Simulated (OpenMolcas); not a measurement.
**BBrCl2 (bromodichloroborane): a chain of runs**

Wanted: a series of 8 runs (HF/ANO-S-VDZ, CASSCF(8,7)/ANO-S-VDZ, CASPT2(8,7)/ANO-S-VDZ) of BBrCl2 (bromodichloroborane). The setting varied is the number of roots. 

The results are computed with OpenMolcas 26.06.

## 1. The system as given

The species is BBrCl2 (4 atoms), meant as a singlet with charge 0. As SMILES, `ClB(Cl)Br`. The coordinates come from a PBE0-D4/def2-TZVP relaxation.

Bond lengths: Cl1–B2 1.735 Å, B2–Cl3 1.735 Å, B2–Br4 1.901 Å. Angles: Cl1–B2–Cl3 120.1°, Cl1–B2–Br4 119.9°, Cl3–B2–Br4 119.9°.

## 2. A single-point energy at HF/ANO-S-VDZ (run 1)

coord.xyz

```xyz
4

Cl     0.582100     0.666000     1.510800
B      0.037200    -0.038100     0.022100
Cl     0.444300    -1.679200    -0.365600
Br    -1.008100     0.991100    -1.187600
```

step1.inp

```
* BBrCl2 Hartree-Fock

&GATEWAY
 Coord = coord.xyz
 Basis = ANO-S-VDZ
 Group = NoSym

&SEWARD

&SCF
 PrOrbitals = 1 1
```

The run is started by

```console
$ export MOLCAS_MEM=1860
$ pymolcas step1.inp > step1.log
```

Output (excerpt; [...] marks lines left out):

```text
--- Start Module: gateway ---
[...]
--- Stop Module: gateway /rc=_RC_ALL_IS_WELL_ ---
--- Start Module: seward ---
[...]
      Basis functions           57
--- Stop Module: seward /rc=_RC_ALL_IS_WELL_ ---
[...]
--- Start Module: scf ---
[...]
       Convergence after  10 Iterations
[...]
::    Total SCF energy                              -3516.1736066538
[...]
      Total spin, S                                     0.0000000000
[...]
      Total electronic charge=   74.000000
      Total            charge=   -0.000000
[...]
      Dipole Moment (debye):
      Origin of the operator (angstrom)=   -0.2706    0.2650   -0.3342
                   X= -5.0284E-02               Y=  4.9610E-02               Z= -5.7305E-02           Total=  9.0959E-02
      Quadrupole Moment (debye*angstrom):
[...]
--- Stop Module: scf /rc=_RC_ALL_IS_WELL_ ---
[...]
```

Wall time 3.6 s (1 thread of Arm Neoverse V1, shared host); peak memory 0.39 GiB.

## 3. The excited states at CASSCF(8,7)/ANO-S-VDZ (3 states averaged) (run 2)

coord.xyz is that of step 2.

step2.input

```
&GATEWAY
  Coord=coord.xyz
  Basis=ANO-S-VDZ
  Group=NoSym

&SEWARD

&RASSCF
  FileOrb=$CurrDir/step1.ScfOrb
  Spin=1
  Nactel=8 0 0
  Inactive=33
  Ras2=7
  CIRoot=3 3 1
  OrbListing=Nothing
  OrbAppear=Compact
```

The run is started by

```console
$ export MOLCAS_MEM=1860
$ pymolcas step2.input > step2.log
```

Output (excerpt; [...] marks lines left out):

```text
--- Start Module: gateway ---
[...]
--- Stop Module: gateway /rc=_RC_ALL_IS_WELL_ ---
--- Start Module: seward ---
[...]
      Basis functions           57
--- Stop Module: seward /rc=_RC_ALL_IS_WELL_ ---
[...]
--- Start Module: rasscf ---
[...]
      Number of active orbitals                  7
[...]
      Spin quantum number                      0.0
[...]
      Active orbitals                            7
[...]
      Number of CSFs                           490
[...]
      Number of root(s) required                 3
[...]
      Convergence after 60 iterations
[...]
      printout of CI-coefficients larger than  0.05 for root  1
      energy=   -3516.193820
      conf/sym  1111111     Coeff  Weight
             1  2222000   0.97893 0.95831
            13  22u20d0  -0.07894 0.00623
            19  22u200d   0.05977 0.00357
            33  2u220d0  -0.05124 0.00263
            59  u22200d  -0.07644 0.00584
            74  2202020  -0.05769 0.00333
[...]
      Natural orbitals and occupation numbers for root  1
      sym 1:   1.981605   1.998600   1.977012   1.998865   0.002350   0.024105   0.017463
      Natural orbitals and occupation numbers for root  2
      sym 1:   1.981573   1.991795   1.971686   1.007382   0.999999   0.033392   0.014172
      Natural orbitals and occupation numbers for root  3
      sym 1:   1.976833   1.012274   1.962806   1.990856   1.000000   0.040383   0.016848
      ************************************************************************************************************************
      *                                                    Final results                                                     *
[...]
::    RASSCF root number  1 Total energy:  -3516.19382029
::    RASSCF root number  2 Total energy:  -3515.99328152
::    RASSCF root number  3 Total energy:  -3515.95905189
[...]
      Total electronic charge=   74.000000
      Total            charge=   -0.000000
[...]
      Dipole Moment (debye):
      Origin of the operator (angstrom)=   -0.2706    0.2650   -0.3342
                   X=  1.1623E-01               Y= -2.7376E+00               Z= -1.6820E+00           Total=  3.2152E+00
      Quadrupole Moment (debye*angstrom):
[...]
--- Stop Module: rasscf /rc=_RC_ALL_IS_WELL_ ---
[...]
```

Wall time 11 s (1 thread of Arm Neoverse V1, shared host); peak memory 0.39 GiB.

The roots found:

| excited state | energy (eV) |
| --- | --- |
| 1 | 5.457 |
| 2 | 6.388 |

Runs 3 to 7 aren't shown in full; the table further down has their settings and results.

## 4. The vertical excitations at CASPT2(8,7)/ANO-S-VDZ (ipea shift 0.25 Eh, pt2 variant MS, 8 states averaged) (run 8)

coord.xyz is that of step 3.

step8.input

```
* BBrCl2 CASPT2
>>> EXPORT MOLCAS_PRINT=2

&GATEWAY
 Coord = coord.xyz
 Basis = ANO-S-VDZ
 Group = NoSym

&SEWARD

&RASSCF
 FileOrb = $CurrDir/step2.RasOrb
 Spin = 1
 Nactel = 8 0 0
 Inactive = 33
 Ras2 = 7
 CIRoot = 8 8 1
 OrbListing = Nothing
 OrbAppear = Compact

&CASPT2
 Multistate = all
 Imaginary = 0.2

&RASSI
 NrOfJobIphs = 1 all
 IphNames
 JOBMIX
 EJob
```

The run is started by

```console
$ export MOLCAS_MEM=1860
$ pymolcas step8.input > step8.log
```

Output:

```text
--- Start Module: gateway ---

                                              &GATEWAY

                       available to each process: 1.9 GB of memory, 1 thread

++    Symmetry information:
      ---------------------

                    Character Table for C1

                             E
                    a        1  x, y, xy, Rz, z, xz, Ry, yz, Rx, I
--

++    Basis set information:
      ----------------------

      Basis set label: CL.ANO-S...4S3P.

      Electronic valence basis set:
      ------------------
      Associated Effective Charge  17.000000 au
      Associated Actual Charge     17.000000 au
      Nuclear Model: Point charge

      Shell  nPrim  nBasis  Cartesian Spherical Contaminant
         s      13       4        X
         p      10       3        X

      Basis set label: B.ANO-S...3S2P.

      Electronic valence basis set:
      ------------------
      Associated Effective Charge   5.000000 au
      Associated Actual Charge      5.000000 au
      Nuclear Model: Point charge

      Shell  nPrim  nBasis  Cartesian Spherical Contaminant
         s      10       3        X
         p       6       2        X

      Basis set label: CL.ANO-S...4S3P.

      Electronic valence basis set:
      ------------------
      Associated Effective Charge  17.000000 au
      Associated Actual Charge     17.000000 au
      Nuclear Model: Point charge

      Shell  nPrim  nBasis  Cartesian Spherical Contaminant
         s      13       4        X
         p      10       3        X

      Basis set label: BR.ANO-S...5S4P1D.

      Electronic valence basis set:
      ------------------
      Associated Effective Charge  35.000000 au
      Associated Actual Charge     35.000000 au
      Nuclear Model: Point charge

      Shell  nPrim  nBasis  Cartesian Spherical Contaminant
         s      17       5        X
         p      15       4        X
         d       9       1                 X
--

++    Molecular structure info:
      -------------------------

                    ************************************************
                    **** Cartesian Coordinates / bohr, angstrom ****
                    ************************************************

     Center  Label                x              y              z                     x              y              z
        1      CL1              1.100010       1.258558       2.854998              0.582100       0.666000       1.510800
        2      B2               0.070298      -0.071999       0.041763              0.037200      -0.038100       0.022100
        3      CL3              0.839605      -3.173228      -0.690884              0.444300      -1.679200      -0.365600
        4      BR4             -1.905033       1.872908      -2.244239             -1.008100       0.991100      -1.187600

                    ***************************************
                    *    InterNuclear Distances / bohr    *
                    ***************************************

               1 CL1           2 B2            3 CL3           4 BR4
    1 CL1      0.000000
    2 B2       3.277953        0.000000
    3 CL3      5.681709        3.278144        0.000000
    4 BR4      5.950624        3.593104        5.950583        0.000000

                    *******************************************
                    *    InterNuclear Distances / angstrom    *
                    *******************************************

               1 CL1           2 B2            3 CL3           4 BR4
    1 CL1      0.000000
    2 B2       1.734618        0.000000
    3 CL3      3.006631        1.734719        0.000000
    4 BR4      3.148935        1.901389        3.148913        0.000000
--

            Nuclear Potential Energy            351.40922904 au

--- Stop Module: gateway /rc=_RC_ALL_IS_WELL_ ---

--- Start Module: seward ---

                                              &SEWARD

                       available to each process: 1.9 GB of memory, 1 thread

               SEWARD will generate:
                  Multipole Moment integrals up to order  2
                  Kinetic Energy integrals
                  Nuclear Attraction integrals (point charge)
                  One-Electron Hamiltonian integrals
                  Velocity integrals
                  Orbital angular momentum around ( -0.5113   0.5008  -0.6316 )
                  Velocity quadrupole around ( -0.5113   0.5008  -0.6316 )
                  Two-Electron Repulsion integrals

                   Integrals are discarded if absolute value <: 1.00E-14
                   Integral cutoff threshold is set to       <: 1.00E-16

            Nuclear Potential Energy            351.40922904 au

      Basis set specifications :
      Symmetry species         a
      Basis functions           57

--- Stop Module: seward /rc=_RC_ALL_IS_WELL_ ---
--- Module seward spent 2 seconds ---

--- Start Module: rasscf ---

                                              &RASSCF

                       available to each process: 1.9 GB of memory, 1 thread

      Header of the ONEINT file:
      --------------------------

      OrdInt status: non-squared

[... 78 lines left out ...]
                                         RASSCF iterations: Energy and convergence statistics
[... 21 lines left out ...]
      printout of CI-coefficients larger than  0.05 for root  1
[... 7 lines left out ...]
      printout of CI-coefficients larger than  0.05 for root  2
[... 9 lines left out ...]
      printout of CI-coefficients larger than  0.05 for root  3
[... 8 lines left out ...]
      printout of CI-coefficients larger than  0.05 for root  4
[... 8 lines left out ...]
      printout of CI-coefficients larger than  0.05 for root  5
[... 9 lines left out ...]
      printout of CI-coefficients larger than  0.05 for root  6
[... 7 lines left out ...]
      printout of CI-coefficients larger than  0.05 for root  7
[... 7 lines left out ...]
      printout of CI-coefficients larger than  0.05 for root  8
[... 8 lines left out ...]
      Natural orbitals and occupation numbers for root  1
[... 8 lines left out ...]
      Natural orbitals and occupation numbers for root  4
[... 8 lines left out ...]
      Natural orbitals and occupation numbers for root  7
[... 9 lines left out ...]
++    Final optimization conditions:
[... 16 lines left out ...]
::    RASSCF root number  1 Total energy:  -3516.17843843
[... 2 lines left out ...]
::    RASSCF root number  4 Total energy:  -3515.92073080
[... 2 lines left out ...]
::    RASSCF root number  7 Total energy:  -3515.84359616
[... 30 lines left out ...]
      Dipole Moment (debye):
[... 171 lines left out ...]
      Von Neumann Entropy (Root   3) =  1.13170
[... 128 lines left out ...]
      Dipole Moment (debye):
[... 170 lines left out ...]
      Von Neumann Entropy (Root   6) =  1.09540
[... 129 lines left out ...]
      Dipole Moment (debye):
[... 171 lines left out ...]
      Natural orbitals for root   1 are written to the RASORB.1 file
[... 2 lines left out ...]
      Natural orbitals for root   4 are written to the RASORB.4 file
[... 2 lines left out ...]
      Natural orbitals for root   7 are written to the RASORB.7 file
[... 2 lines left out ...]
      Spin density orbitals for root   2 are written to the SPDORB.2 file
[... 2 lines left out ...]
      Spin density orbitals for root   5 are written to the SPDORB.5 file
[... 2 lines left out ...]
      Spin density orbitals for root   8 are written to the SPDORB.8 file
[... 98 lines left out ...]
  FINAL CASPT2 RESULT:
[... 7 lines left out ...]
      Reference weight:           0.93009
[... 54 lines left out ...]
      Reference energy:       -3515.9711852981
[... 33 lines left out ...]
 Compute H0 matrices for state    3
[... 31 lines left out ...]
      Total energy:           -3516.0909726956
[... 55 lines left out ...]
  FINAL CASPT2 RESULT:
[... 7 lines left out ...]
      Reference weight:           0.91067
[... 54 lines left out ...]
      Reference energy:       -3515.8839257723
[... 33 lines left out ...]
 Compute H0 matrices for state    6
[... 30 lines left out ...]
      Total energy:           -3516.0178679337
[... 54 lines left out ...]
  FINAL CASPT2 RESULT:
[... 7 lines left out ...]
      Reference weight:           0.92250
[... 55 lines left out ...]
      Reference energy:       -3515.7982459346
[... 28 lines left out ...]
::    CASPT2 Root  1     Total energy:  -3516.33281331
[... 2 lines left out ...]
::    CASPT2 Root  4     Total energy:  -3516.09523317
[... 2 lines left out ...]
::    CASPT2 Root  7     Total energy:  -3516.00215051
[... 28 lines left out ...]
::    MS-CASPT2 Root  2     Total energy:  -3516.12490487
[... 2 lines left out ...]
::    MS-CASPT2 Root  5     Total energy:  -3516.06035147
[... 2 lines left out ...]
::    MS-CASPT2 Root  8     Total energy:  -3515.97853776
[... 47 lines left out ...]
        Conf  SGUGA info        Occupation    Coefficient         Weight
[... 38 lines left out ...]
        Conf  SGUGA info        Occupation    Coefficient         Weight
[... 60 lines left out ...]
 ###    WARNING: EJOB used when HEFF is available, possible                  ###
[... 13 lines left out ...]
      INACTIVE      33      33
      ACTIVE         7       7
      SECONDARY     17      17
      BASIS         57      57

      RAS1           0       0
      RAS2           7       7
      RAS3           0       0

        MATRIX ELEMENTS WILL BE COMPUTED FOR THE FOLLOWING ONE-ELECTRON OPERATORS, UNLESS ZERO BY SYMMETRY.
   (Herm=Hermitian, Anti=Antihermitian, Sing=Singlet operator, Trip=Triplet operator)
     MLTPL  0   1 (HERMSING)     MLTPL  1   1 (HERMSING)     MLTPL  1   2 (HERMSING)
     MLTPL  1   3 (HERMSING)     MLTPL  2   1 (HERMSING)     MLTPL  2   2 (HERMSING)
     MLTPL  2   3 (HERMSING)     MLTPL  2   4 (HERMSING)     MLTPL  2   5 (HERMSING)
     MLTPL  2   6 (HERMSING)     VELOCITY   1 (ANTISING)     VELOCITY   2 (ANTISING)
     VELOCITY   3 (ANTISING)     ANGMOM     1 (ANTISING)     ANGMOM     2 (ANTISING)
     ANGMOM     3 (ANTISING)     MLTPV  2   1 (ANTISING)     MLTPV  2   2 (ANTISING)
     MLTPV  2   3 (ANTISING)     MLTPV  2   4 (ANTISING)     MLTPV  2   5 (ANTISING)
     MLTPV  2   6 (ANTISING)

       EIGENSTATES OF A SPIN-FREE HAMILTONIAN WILL BE COMPUTED BASED ON:

  a Hamiltonian matrix assumed to be diagonal with energies read from the wavefunction file(s).

  Nr of states:                    8

   State:        1   2   3   4   5   6   7   8
  JobIph:        1   1   1   1   1   1   1   1
 Root nr:        1   2   3   4   5   6   7   8

  HAMILTONIAN MATRIX FOR THE ORIGINAL STATES:

  Diagonal, with energies
  -3516.33323162  -3516.12490487  -3516.09457835  -3516.09061555  -3516.06035147
  -3516.01868504  -3516.00209660  -3515.97853776

      OVERLAP MATRIX FOR THE ORIGINAL STATES:

  Diagonal, with elements
      1.00000000      1.00000000      1.00000000      1.00000000      1.00000000
      1.00000000      1.00000000      1.00000000

::    RASSI State    1     Total energy:   -3516.33323162033230
::    RASSI State    2     Total energy:   -3516.12490487386185
::    RASSI State    3     Total energy:   -3516.09457834595014
::    RASSI State    4     Total energy:   -3516.09061555141034
::    RASSI State    5     Total energy:   -3516.06035147357125
::    RASSI State    6     Total energy:   -3516.01868504192316
::    RASSI State    7     Total energy:   -3516.00209660175642
::    RASSI State    8     Total energy:   -3515.97853776486227

      ****************************************************************************************************
      *                                         Spin-free section                                        *
      *                 Note: index according to input order, order according to energy.                 *
      ****************************************************************************************************

  SPIN-FREE ENERGIES:
  (Shifted by EMIN (a.u.) =      -3516.3332316203)

 SF State       Relative EMIN(au)   Rel lowest level(eV)    D:o, cm**(-1)

     1             0.0000000000        0.0000000000              0.0000
     2             0.2083267465        5.6688595636          45722.4359
     3             0.2386532744        6.4940864281          52378.3394
[... 4 lines of this table left out ...]
     8             0.3546938555        9.6517115003          77846.3032

++ Dipole transition strengths (spin-free states):
   -----------------------------------------------
     for osc. strength at least  1.00000000E-05

      From   To        Osc. strength     Einstein coefficients Ax, Ay, Az (sec-1)    Total A (sec-1)
     -----------------------------------------------------------------------------------------------
         1    2       8.73993110E-05  8.03336999E+04  1.08555280E+04  3.06841798E+04  1.21873408E+05
         1    3       1.82185130E-03  2.14487478E+06  3.53416183E+05  8.35655364E+05  3.33394633E+06
         1    4       1.32092015E-01  7.61324564E+07  6.20119862E+07  1.11675193E+08  2.49819636E+08
[... 22 lines of this table left out ...]
         7    8       1.28409559E-05  1.72685647E+02  2.35980648E+01  3.27059781E+01  2.28989689E+02
     -----------------------------------------------------------------------------------------------
--

++ Velocity transition strengths (spin-free states):
   -------------------------------------------------
     for osc. strength at least  1.00000000E-05

      From   To        Osc. strength     Einstein coefficients Ax, Ay, Az (sec-1)    Total A (sec-1)
     -----------------------------------------------------------------------------------------------
         1    2       1.21536172E-05  1.06424646E+04  1.21345921E+03  5.09160959E+03  1.69475334E+04
         1    3       2.13538466E-03  2.60465396E+06  3.97194961E+05  9.05856315E+05  3.90770523E+06
         1    4       4.23874613E-02  2.44999669E+07  1.76679182E+07  3.79975977E+07  8.01654829E+07
[... 22 lines of this table left out ...]
         7    8       8.98907702E-05  1.17058829E+03  1.72122262E+02  2.60290015E+02  1.60300056E+03
     -----------------------------------------------------------------------------------------------
--

++ Length and velocity gauge comparison (spin-free states):
   --------------------------------------------------------

 --------------------------------------------------
 A comparison between the dipole oscillator strengths in
 length and velocity gauge will be performed

     All dipole oscillator differences above the tolerance of   1.00000000E-01  will be printed

 Due to basis set deficiency these oscillator may be problematic

 The tolerance is defined as ABS(1-O_l/O_v)
 O_l : dipole oscillator strength in length gauge
 O_p : dipole oscillator strength in velocity gauge
 --------------------------------------------------

  Problematic transitions have been found

      From   To       Difference (%) Osc. st. (len.) Osc. st. (vel.)
     ---------------------------------------------------------------
         1    2           619.121801  8.73993110E-05  1.21536172E-05
         1    3            14.682758  1.82185130E-03  2.13538466E-03
         1    4           211.629927  1.32092015E-01  4.23874613E-02
[... 6 lines of this table left out ...]
         2    8           140.544865  8.93771857E-04  3.71561395E-04
         3    4      --------------- below threshold  7.31941097E-03
         3    5            80.770143  9.08744855E-03  4.72569745E-02
         3    6            63.080573  4.83700675E-04  1.31015217E-03
         3    7            34.742166  1.60647736E-04  1.19226030E-04
[... 4 lines of this table left out ...]
         4    8            31.045975  1.72176095E-03  1.31386023E-03
         5    6      ---------------  1.20606474E-05 below threshold
         5    7           111.169321  1.17574944E-04  5.56780423E-05
         5    8            60.575298  2.50959166E-04  1.56287529E-04
         6    8           919.766818  1.17886902E-02  1.15601822E-03
         7    8            85.714934  1.28409559E-05  8.98907702E-05
     ---------------------------------------------------------------

 Number of problematic transitions =                    24

--

 Electric-dipole - electric-octupole not included
 Electric-dipole - magnetic-quadrupole not included

      ****************************************************************************************************
      *                                    Special properties section                                    *
      ****************************************************************************************************

--- Stop Module: rassi /rc=_RC_ALL_IS_WELL_ ---

.##################.
.# Happy landing! #.
.##################.

    Timing: Wall=21.99 User=18.71 System=3.14
```

Wall time 23 s (1 thread of Arm Neoverse V1, shared host); peak memory 0.39 GiB.

The roots found:

| excited state | energy (eV) | strength |
| --- | --- | --- |
| 1 | 5.669 | 0.0001 |
| 2 | 6.494 | 0.0018 |
| 3 | 6.602 | 0.1321 |
| 4 | 7.425 | 0.0227 |
| 5 | 8.559 | 0.0123 |
| 6 | 9.011 | 0.0074 |
| 7 | 9.652 | 0.1113 |

[end of part 1 of 2]
